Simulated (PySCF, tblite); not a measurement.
# C5H13GeNSi: geometry, infrared bands and NMR shifts

What infrared bands and NMR shifts should C5H13GeNSi (`C=C[Si@H](/C=C/C)[GeH2][NH2]`) show?

Programs: tblite 0.8.0 and PySCF 2.14.0, with density-fitted response routines of our own. Each step states its level of theory. These are calculated values for one molecule in the gas phase, unless marked as measured. Atoms are numbered from 0 throughout.

## 1. The molecule as given

21 atoms, charge 0, multiplicity 1; geometry from: force field or distance geometry start.

Bonds of the start (Å): C0–C1 1.34, C1–Si2 1.85, Si2–C3 1.85, C3–C4 1.34, C4–C5 1.49, Si2–Ge6 2.30, Ge6–N7 1.87, C0–H8 1.08, C0–H9 1.09, C1–H10 1.07, Si2–H11 1.47, C3–H12 1.09, C4–H13 1.09, C5–H14 1.11, C5–H15 1.13, C5–H16 1.10, Ge6–H17 1.56, Ge6–H18 1.54, N7–H19 1.05, N7–H20 1.05.

## 2. Optimising the geometry with GFN2-xTB

The job: settings as JSON, then the geometry in Å.

```
{"job": {"kind": "relax", "xc": "GFN2-xTB", "basis": "xTB"}, "charge": 0, "multiplicity": 1}
C      1.341300     2.596600     0.368700
C      0.993500     2.201500    -0.866600
Si     0.342200     0.496600    -1.156000
C     -1.211400     0.258800    -0.184300
C     -1.876500    -0.909600    -0.214500
C     -3.126600    -1.112600     0.579100
Ge     1.905700    -1.068600    -0.525700
N      2.213400    -0.923300     1.315800
H      1.726900     3.597200     0.525400
H      1.217100     1.939800     1.230000
H      1.113000     2.870100    -1.699800
H      0.031200     0.336400    -2.588300
H     -1.571300     1.067800     0.457700
H     -1.509900    -1.722100    -0.848100
H     -3.895700    -0.363100     0.282200
H     -2.901000    -0.992900     1.675500
H     -3.516100    -2.130900     0.409700
H      1.366100    -2.494300    -0.845500
H      3.228200    -0.820000    -1.282500
H      2.835300    -1.721700     1.582200
H      1.285600    -1.088700     1.784500
```

Started as:

```bash
> OMP_NUM_THREADS=1 python probes_run.py task.json out
```

The driver reads the jobs from task.json and runs them one after another.

What it wrote:

```text
step      E/eV     max force
  0    -648.06873    1.445
  1    -648.18090    1.089
  2    -648.23800    0.891
  3    -648.27583    0.457
  4    -648.30994    0.406
  5    -648.32830    0.409
  6    -648.35145    0.355
  7    -648.36453    0.347
  8    -648.37761    0.327
  9    -648.38869    0.232
 10    -648.39567    0.193
 11    -648.40032    0.194
 12    -648.40419    0.171
 13    -648.40777    0.147
 14    -648.41048    0.111
 15    -648.41211    0.088
 16    -648.41303    0.074
 17    -648.41376    0.068
 18    -648.41450    0.088
 19    -648.41524    0.077
 20    -648.41585    0.049
 21    -648.41629    0.047
 22    -648.41661    0.055
 23    -648.41693    0.054
 24    -648.41725    0.047
 25    -648.41754    0.036
 26    -648.41776    0.030
 27    -648.41794    0.033
 28    -648.41811    0.039
 29    -648.41831    0.044
 30    -648.41854    0.045
 31    -648.41879    0.041
 32    -648.41906    0.044
 33    -648.41933    0.047
 34    -648.41960    0.043
 35    -648.41987    0.042
 36    -648.42013    0.046
 37    -648.42039    0.044
 38    -648.42065    0.047
 39    -648.42092    0.048
 40    -648.42125    0.062
 41    -648.42163    0.060
 42    -648.42201    0.051
 43    -648.42235    0.051
 44    -648.42270    0.047
 45    -648.42321    0.081
 46    -648.42415    0.123
 47    -648.42580    0.153
 48    -648.42802    0.139
 49    -648.43078    0.139
 50    -648.43397    0.143
 51    -648.43392    0.216
 52    -648.43861    0.243
 53    -648.44191    0.144
 54    -648.44741    0.125
 55    -648.45243    0.159
 56    -648.45613    0.180
 57    -648.46204    0.180
 58    -648.46843    0.265
 59    -648.47076    0.285
 60    -648.47840    0.150
 61    -648.48262    0.126
 62    -648.48768    0.125
 63    -648.49089    0.210
 64    -648.49488    0.193
 65    -648.50000    0.133
 66    -648.50277    0.110
 67    -648.50493    0.095
 68    -648.50676    0.093
 69    -648.50856    0.099
 70    -648.51005    0.117
 71    -648.51160    0.070
 72    -648.51276    0.059
 73    -648.51334    0.054
 74    -648.51395    0.048
 75    -648.51455    0.048
 76    -648.51518    0.054
 77    -648.51577    0.052
 78    -648.51633    0.045
 79    -648.51690    0.052
 80    -648.51750    0.062
 81    -648.51808    0.060
 82    -648.51853    0.041
 83    -648.51890    0.044
 84    -648.51931    0.051
 85    -648.51987    0.083
 86    -648.52059    0.091
 87    -648.52134    0.062
 88    -648.52198    0.059
 89    -648.52249    0.058
 90    -648.52303    0.077
 91    -648.52363    0.088
 92    -648.52423    0.070
 93    -648.52476    0.046
 94    -648.52523    0.051
 95    -648.52568    0.056
 96    -648.52616    0.052
 97    -648.52667    0.053
 98    -648.52717    0.053
 99    -648.52768    0.055
100    -648.52822    0.054
101    -648.52882    0.062
102    -648.52946    0.065
103    -648.53011    0.060
104    -648.53070    0.054
105    -648.53119    0.060
106    -648.53162    0.047
107    -648.53211    0.056
108    -648.53278    0.073
109    -648.53353    0.091
110    -648.53427    0.077
111    -648.53481    0.041
112    -648.53516    0.037
113    -648.53545    0.056
114    -648.53579    0.067
115    -648.53608    0.051
116    -648.53632    0.040
117    -648.53655    0.046
118    -648.53682    0.044
119    -648.53725    0.057
120    -648.53764    0.047
121    -648.53807    0.045
122    -648.53840    0.034
123    -648.53864    0.033
124    -648.53882    0.030
125    -648.53900    0.035
126    -648.53920    0.038
127    -648.53941    0.037
128    -648.53962    0.040
129    -648.53985    0.044
130    -648.54013    0.035
131    -648.54053    0.052
132    -648.54085    0.056
133    -648.54133    0.050
134    -648.54179    0.042
135    -648.54223    0.044
136    -648.54259    0.061
137    -648.54301    0.050
138    -648.54350    0.043
139    -648.54398    0.051
140    -648.54438    0.062
141    -648.54508    0.060
142    -648.54577    0.041
143    -648.54643    0.041
144    -648.54679    0.080
145    -648.54724    0.078
146    -648.54773    0.049
147    -648.54858    0.048
148    -648.54894    0.051
149    -648.54934    0.047
150    -648.54953    0.046
151    -648.54968    0.031
152    -648.54979    0.028
153    -648.54985    0.016
154    -648.54988    0.017
155    -648.54992    0.016
156    -648.54996    0.014
157    -648.54999    0.013
158    -648.55003    0.011
159    -648.55007    0.014
160    -648.55012    0.019
161    -648.55017    0.022
162    -648.55023    0.019
163    -648.55032    0.020
164    -648.55046    0.026
165    -648.55065    0.028
166    -648.55085    0.034
167    -648.55098    0.030
168    -648.55106    0.020
169    -648.55113    0.015
170    -648.55119    0.017
171    -648.55124    0.017
172    -648.55129    0.016
173    -648.55133    0.013
174    -648.55136    0.019
175    -648.55138    0.012
176    -648.55140    0.012
177    -648.55142    0.011
178    -648.55144    0.012
179    -648.55146    0.010
180    -648.55147    0.005
```

Step by step: (not every step is listed)

```csv
step,energy from step 0 (eV),largest force (eV/Å)
0,0.0000,1.4455
1,-0.1122,1.0888
2,-0.1693,0.8913
3,-0.2071,0.4571
4,-0.2412,0.4059
5,-0.2596,0.4088
6,-0.2827,0.3551
7,-0.2958,0.3466
8,-0.3089,0.3270
24,-0.3485,0.0469
40,-0.3525,0.0618
56,-0.3874,0.1804
72,-0.4440,0.0588
88,-0.4533,0.0592
104,-0.4620,0.0537
120,-0.4689,0.0473
136,-0.4739,0.0614
152,-0.4811,0.0279
168,-0.4823,0.0199
175,-0.4827,0.0121
176,-0.4827,0.0117
177,-0.4827,0.0114
178,-0.4827,0.0124
179,-0.4827,0.0102
180,-0.4827,0.0055
```

Close pairs (by a distance rule), those that changed most:

```csv
bond,before (Å),after (Å),change (Å)
Si2–Ge6,2.300,2.347,+0.046
Ge6–N7,1.873,1.830,-0.043
N7–H20,1.053,1.010,-0.042
C1–Si2,1.848,1.887,+0.039
Si2–C3,1.848,1.885,+0.038
N7–H19,1.047,1.010,-0.036
C5–H15,1.126,1.090,-0.035
Ge6–H18,1.544,1.515,-0.029
```

The next job starts from the end point, and lists it.

## 3. Vibrational analysis with GFN2-xTB

The job: settings as JSON, then the geometry in Å.

```
{"job": {"kind": "ir", "xc": "GFN2-xTB", "basis": "xTB"}, "charge": 0, "multiplicity": 1}
C      1.892791     2.541632     0.119867
C      0.799581     2.324102    -0.592696
Si     0.270433     0.615739    -1.194199
C     -1.457636     0.247184    -0.536506
C     -1.797976    -0.890993     0.053064
C     -3.149970    -1.227151     0.584538
Ge     1.786865    -1.032617    -0.494553
N      1.952918    -0.997269     1.327251
H      2.188723     3.524196     0.457300
H      2.545220     1.729040     0.405112
H      0.168969     3.165973    -0.853349
H      0.199097     0.658897    -2.668243
H     -2.218270     1.010744    -0.652889
H     -1.053199    -1.672984     0.175149
H     -3.852947    -0.416136     0.408963
H     -3.095339    -1.421642     1.656064
H     -3.526038    -2.131785     0.106959
H      1.470931    -2.458011    -0.969264
H      3.229765    -0.889682    -0.933706
H      2.545439    -1.699934     1.746604
H      1.091723    -0.962359     1.854063
```

What it wrote:

```text
mode    cm-1     km/mol
  1      34.5      0.82
  2      44.6      0.03
  3      71.1      0.73
  4      72.0      0.33
  5      94.6      0.39
  6     105.6      0.58
  7     137.7      0.58
  8     166.1      0.93
  9     187.5     30.66
 10     229.5      6.05
 11     243.2      2.86
 12     322.6     12.36
 13     353.5     27.92
 14     362.0     26.00
 15     418.8      8.08
 16     481.1     37.05
 17     510.1    176.94
 18     608.1    105.35
 19     611.4    196.99
 20     629.2     88.67
 21     651.3     91.79
 22     661.9     93.99
 23     696.1     24.80
 24     723.9    192.62
 25     779.6    176.36
 26     817.9    168.32
 27     886.3    256.02
 28     921.7     19.00
 29     984.5     13.26
 30    1000.3      6.64
 31    1002.7     14.87
 32    1018.5     15.24
 33    1031.7      0.45
 34    1095.5      8.40
 35    1231.4      1.88
 36    1262.9      2.41
 37    1298.5      0.03
 38    1397.5      4.25
 39    1413.1      3.94
 40    1473.8      5.06
 41    1479.6     13.26
 42    1512.4     24.44
 43    1664.2     18.90
 44    1684.7     71.95
 45    1729.3    612.10
 46    1891.0    576.29
 47    2130.4    380.27
 48    2992.5     38.97
 49    2993.3     26.23
 50    3009.5     31.00
 51    3019.5      1.38
 52    3023.2     85.08
 53    3039.6     55.45
 54    3059.4     26.70
 55    3080.1     68.48
 56    3422.6      1.67
 57    3448.1      7.84
```

Which atoms move in the most intense modes:

```csv
cm⁻¹,km/mol,atoms
510,176.9,"N7 38 %, H20 23 %, H19 21 %"
611,197.0,H11 74 %
724,192.6,"Si2 36 %, C1 28 %"
780,176.4,"C3 39 %, Si2 26 %, H12 12 %"
886,256.0,"H18 51 %, H17 45 %"
1729,612.1,H17 95 %
1891,576.3,H18 96 %
2130,380.3,H11 97 %
```

## 4. Nuclear shieldings: PBE0/pcSseg-1

The job, as its differences from that of step 3:

```diff
@@ -1,2 +1,2 @@
-{"job": {"kind": "ir", "xc": "GFN2-xTB", "basis": "xTB"}, "charge": 0, "multiplicity": 1}
+{"job": {"kind": "nmr", "xc": "PBE0", "basis": "pcSseg-1"}, "charge": 0, "multiplicity": 1}
 C      1.892791     2.541632     0.119867
```

Method: GIAO PBE0/pcSseg-1 NMR shielding, non-relativistic, gas phase.

What it wrote:

```text
coarse grid: 76984 points
cycle   1  E = -2618.5038796427  dE = -2.436e-02  |g| = 1.007e+00  |ddm| = 4.187e+00
cycle   2  E = -2618.4280735852  dE =  7.581e-02  |g| = 1.126e+00  |ddm| = 1.293e+00
cycle   3  E = -2618.6152337796  dE = -1.872e-01  |g| = 1.629e-01  |ddm| = 8.905e-01
cycle   4  E = -2618.6206298069  dE = -5.396e-03  |g| = 6.091e-02  |ddm| = 1.720e-01
cycle   5  E = -2618.6213323810  dE = -7.026e-04  |g| = 1.348e-02  |ddm| = 5.268e-02
cycle   6  E = -2618.6213728910  dE = -4.051e-05  |g| = 5.761e-03  |ddm| = 1.536e-02
cycle   7  E = -2618.6213810758  dE = -8.185e-06  |g| = 9.771e-04  |ddm| = 6.084e-03
final grid: 161832 points
cycle   8  E = -2618.6213684485  dE =  1.244e-07  |g| = 1.347e-03  |ddm| = 3.512e-03
cycle   9  E = -2618.6213675994  dE =  8.491e-07  |g| = 2.295e-03  |ddm| = 3.590e-03
cycle  10  E = -2618.6213688941  dE = -1.295e-06  |g| = 2.364e-04  |ddm| = 2.105e-03
cycle  11  E = -2618.6213689075  dE = -1.341e-08  |g| = 4.204e-05  |ddm| = 2.392e-04
cycle  12  E = -2618.6213689078  dE = -2.897e-10  |g| = 4.815e-06  |ddm| = 4.250e-05
converged SCF energy = -2618.6213689078

GIAO shielding tensors (ppm)
atom      isotropic    diamagn.    paramagn.     s11        s22        s33       span
  0 C       40.911     254.583    -213.673    -81.489     43.374    160.846    242.334
  1 C       47.292     262.785    -215.493    -69.617     36.762    174.732    244.349
  2 Si     387.500     883.188    -495.688    332.560    413.254    416.687     84.127
  3 C       54.747     263.035    -208.288    -52.035     58.166    158.110    210.146
  4 C       32.307     259.191    -226.883    -90.733     36.424    151.231    241.964
  5 C      160.244     246.778     -86.535    146.931    147.321    186.479     39.547
  6 Ge    1497.276    2760.005   -1262.729   1356.142   1419.973   1715.712    359.570
  7 N      277.019     321.361     -44.342    239.970    263.538    327.550     87.580
  8 H       25.190      28.150      -2.959     22.729     24.346     28.495      5.766
  9 H       24.904      32.627      -7.724     21.651     23.372     29.687      8.036
 10 H       25.099      30.725      -5.626     23.741     24.256     27.300      3.559
 11 H       26.794      29.223      -2.429     24.085     24.394     31.902      7.816
 12 H       25.492      33.768      -8.277     23.634     24.515     28.326      4.692
 13 H       25.101      36.847     -11.746     21.399     22.760     31.143      9.744
 14 H       29.821      28.867       0.954     26.197     29.124     34.141      7.943
 15 H       29.646      28.723       0.923     25.765     28.087     35.084      9.318
 16 H       29.621      27.044       2.578     25.872     27.568     35.423      9.551
 17 H       26.436      30.892      -4.456     20.067     21.452     37.789     17.722
 18 H       26.938      30.170      -3.231     20.633     22.260     37.923     17.290
 19 H       32.261      31.659       0.602     23.282     27.500     46.000     22.718
 20 H       32.358      36.651      -4.293     23.033     30.081     43.961     20.928
```

Wall time 84 s (1 thread of Arm Neoverse N1, shared host); peak memory 0.98 GiB.

Shifts follow as δ = σ(reference) − σ, with reference shieldings (ppm) from runs at the same level and on the same kind of geometry: 1H TMS 31.72, 13C TMS 186.9, 29Si TMS 349.2, 15N NH3 267.7, 73Ge GeMe4 1331. The references are single molecules in the gas phase, so shifts against H2O, NH3, PH3, H3PO4 or CFCl3 are not on the usual liquid scales and can be off by tens of ppm. Atoms listed in one row are averaged.

```csv
atoms,environment,σ (ppm),δ (ppm)
C4,alkene CH,32.3,154.6
C0,terminal =CH2 carbon,40.9,146.0
C1,alkene CH,47.3,139.6
C3,alkene CH,54.7,132.2
C5,allylic methyl carbon,160.2,26.7
H9,hydrogen on a terminal =CH2 carbon,24.90,6.81
H10,hydrogen on an alkene CH,25.10,6.62
H13,hydrogen on an alkene CH,25.10,6.62
H8,hydrogen on a terminal =CH2 carbon,25.19,6.53
H12,hydrogen on an alkene CH,25.49,6.23
H17,"hydrogen on a germanium bonded to N, Si",26.44,5.28
H11,"hydrogen on a silicon bonded to 2 C, Ge",26.79,4.92
H18,"hydrogen on a germanium bonded to N, Si",26.94,4.78
"H14, H15, H16",hydrogen on an allylic methyl carbon,29.70,2.02
"H19, H20",hydrogen on a nitrogen bonded to Ge,32.31,-0.59
Si2,"silicon bonded to 2 C, Ge, H",387.5,-38.3
Ge6,"germanium bonded to N, Si, 2 H",1497,-166
N7,"nitrogen bonded to Ge, 2 H",277.0,-9.3
```

Charges from the same density, by scheme (e):

```csv
atoms,Mulliken,IAO,Hirshfeld,ESP fit
C0,-0.15,-0.27,-0.08,-0.39
C1,-0.50,-0.41,-0.14,-0.14
Si2,0.87,0.64,0.27,0.13
C3,-0.41,-0.43,-0.15,-0.35
C4,-0.26,-0.10,-0.03,0.10
C5,-0.20,-0.43,-0.11,-0.50
Ge6,0.06,0.46,0.27,0.40
N7,-0.68,-0.81,-0.33,-0.95
```

Mayer bond orders: C0–C1 2.00, C1–Si2 0.88, Si2–C3 0.89, C3–C4 1.92, C4–C5 1.06, Si2–Ge6 0.89, Ge6–N7 0.88.

## 5. What came out

| quantity | value |
| --- | --- |
| strongest single infrared mode (GFN2-xTB) | 1729 cm⁻¹, 612 km/mol |
| zero-point energy (GFN2-xTB) | 98.9 kcal/mol |
| 13C shifts against TMS (PBE0/pcSseg-1) | 154.6, 146.0, 139.6, 132.2, 26.7 ppm |
| 1H shifts against TMS (PBE0/pcSseg-1, means over atoms taken as alike) | 6.81, 6.62, 6.62, 6.53, 6.23, 5.28, 4.92, 4.78, 2.02, -0.59 ppm |
| 29Si shifts against TMS (PBE0/pcSseg-1) | -38.3 ppm |
| 73Ge shifts against GeMe4 (PBE0/pcSseg-1) | -166 ppm |
| 15N shifts against NH3 (PBE0/pcSseg-1) | -9.3 ppm |

Relaxing lowered the energy by 0.483 eV in 180 steps; the close pair that moved most is Si2–Ge6, from 2.300 to 2.347 Å. No mode is imaginary among the 57: a minimum at this level. The strongest single mode, at 1729 cm⁻¹, moves mainly H17. Unscaled tight-binding wavenumbers are off by several per cent, some by more. Its intensities can rank the bands wrongly. At PBE0/pcSseg-1: Shielding is most anisotropic at Ge6 (span 360 ppm, paramagnetic term -1263 ppm). Spin-orbit coupling is left out, which matters for shieldings and couplings at and beside the heavy atoms.
